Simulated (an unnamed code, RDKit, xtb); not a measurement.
# C3H11NO2Si: ranking a sample of isomers

A sample of isomers of C3H11NO2Si is drawn. Aim: find which of them has the lowest free energy at 298.15 K, then its properties. The sample is small against all isomers, and the most stable one of this formula need not be in it.

Plan: many cheap relaxations first (GFN2-xTB), then density-functional screening, relaxation at PBE-D3(BJ)/def2-SVP, vibrations (at GFN2-xTB) and a final energy. The numbers are computed, not measured.

### Step 1. Drawing up candidates

Isomers were taken from a list of plausible structures; this is a sample, not all of them. That gives 11 candidates.

```
label            SMILES     spin
 c022    COC[Si@H](N)OC  singlet
 c083    CCO[Si@H](O)NC  singlet
 c269      CN[SiH2]OCOC  singlet
 c349    CCO[Si@H](N)OC  singlet
 c392  CC(C)O[Si@H](N)O  singlet
 c455     CN[SiH](OC)OC  singlet
 c494  CO[Si@H](O)N(C)C  singlet
 c541    CC[Si](O)(O)NC  singlet
 c816    CO[Si](C)(N)OC  singlet
 c902  CC(C)[Si](N)(O)O  singlet
 c955    CCCO[Si@H](N)O  singlet
```

Candidates are built by distance geometry, with a force field where one applies, in up to four conformers (letters a to d).

**Question.** With final energies at CCSD(T)/def2-SVP + MP2/def2-TZVPP - MP2/def2-SVP, which structure will this search put lowest in free energy, and by what margin?

| quantity | value |
| --- | --- |
| lowest structure found | CC(C)[Si](N)(O)O, singlet |
| next finalist | CC[Si](O)(O)NC, singlet, 8.3 kcal/mol higher in G |
| share at equilibrium, among the finalists | 100.0 % |

The search ends on `CC(C)[Si](N)(O)O`. Among the finalists first place is clear (8.3 kcal/mol); structures outside the list aren't covered. r2SCAN-D4/def2-SVP, PBE-D3(BJ)/def2-SVP, HF/def2-SVP and MP2/def2-SVP already put its bonding pattern lowest among the structures in one piece; GFN2-xTB favours the singlet CC(C)O[Si@H](N)O (c392c, not a finalist); HF/STO-3G favours the singlet CO[Si](C)(N)OC (c816a, not a finalist). 12 minima inside the window were never screened. The search is not exhaustive (a finite list of starts, one conformer a finalist), so a lower isomer can't be ruled out. Only 11 drawn patterns were tried, so whole families of isomers are missing, and the result ranks this sample alone.

Hardware: 86 of the runs behind this (inputs of 18 atoms), on 4 threads of Arm Neoverse V1. The hosts were shared, and one program was a development build of the unnamed code.
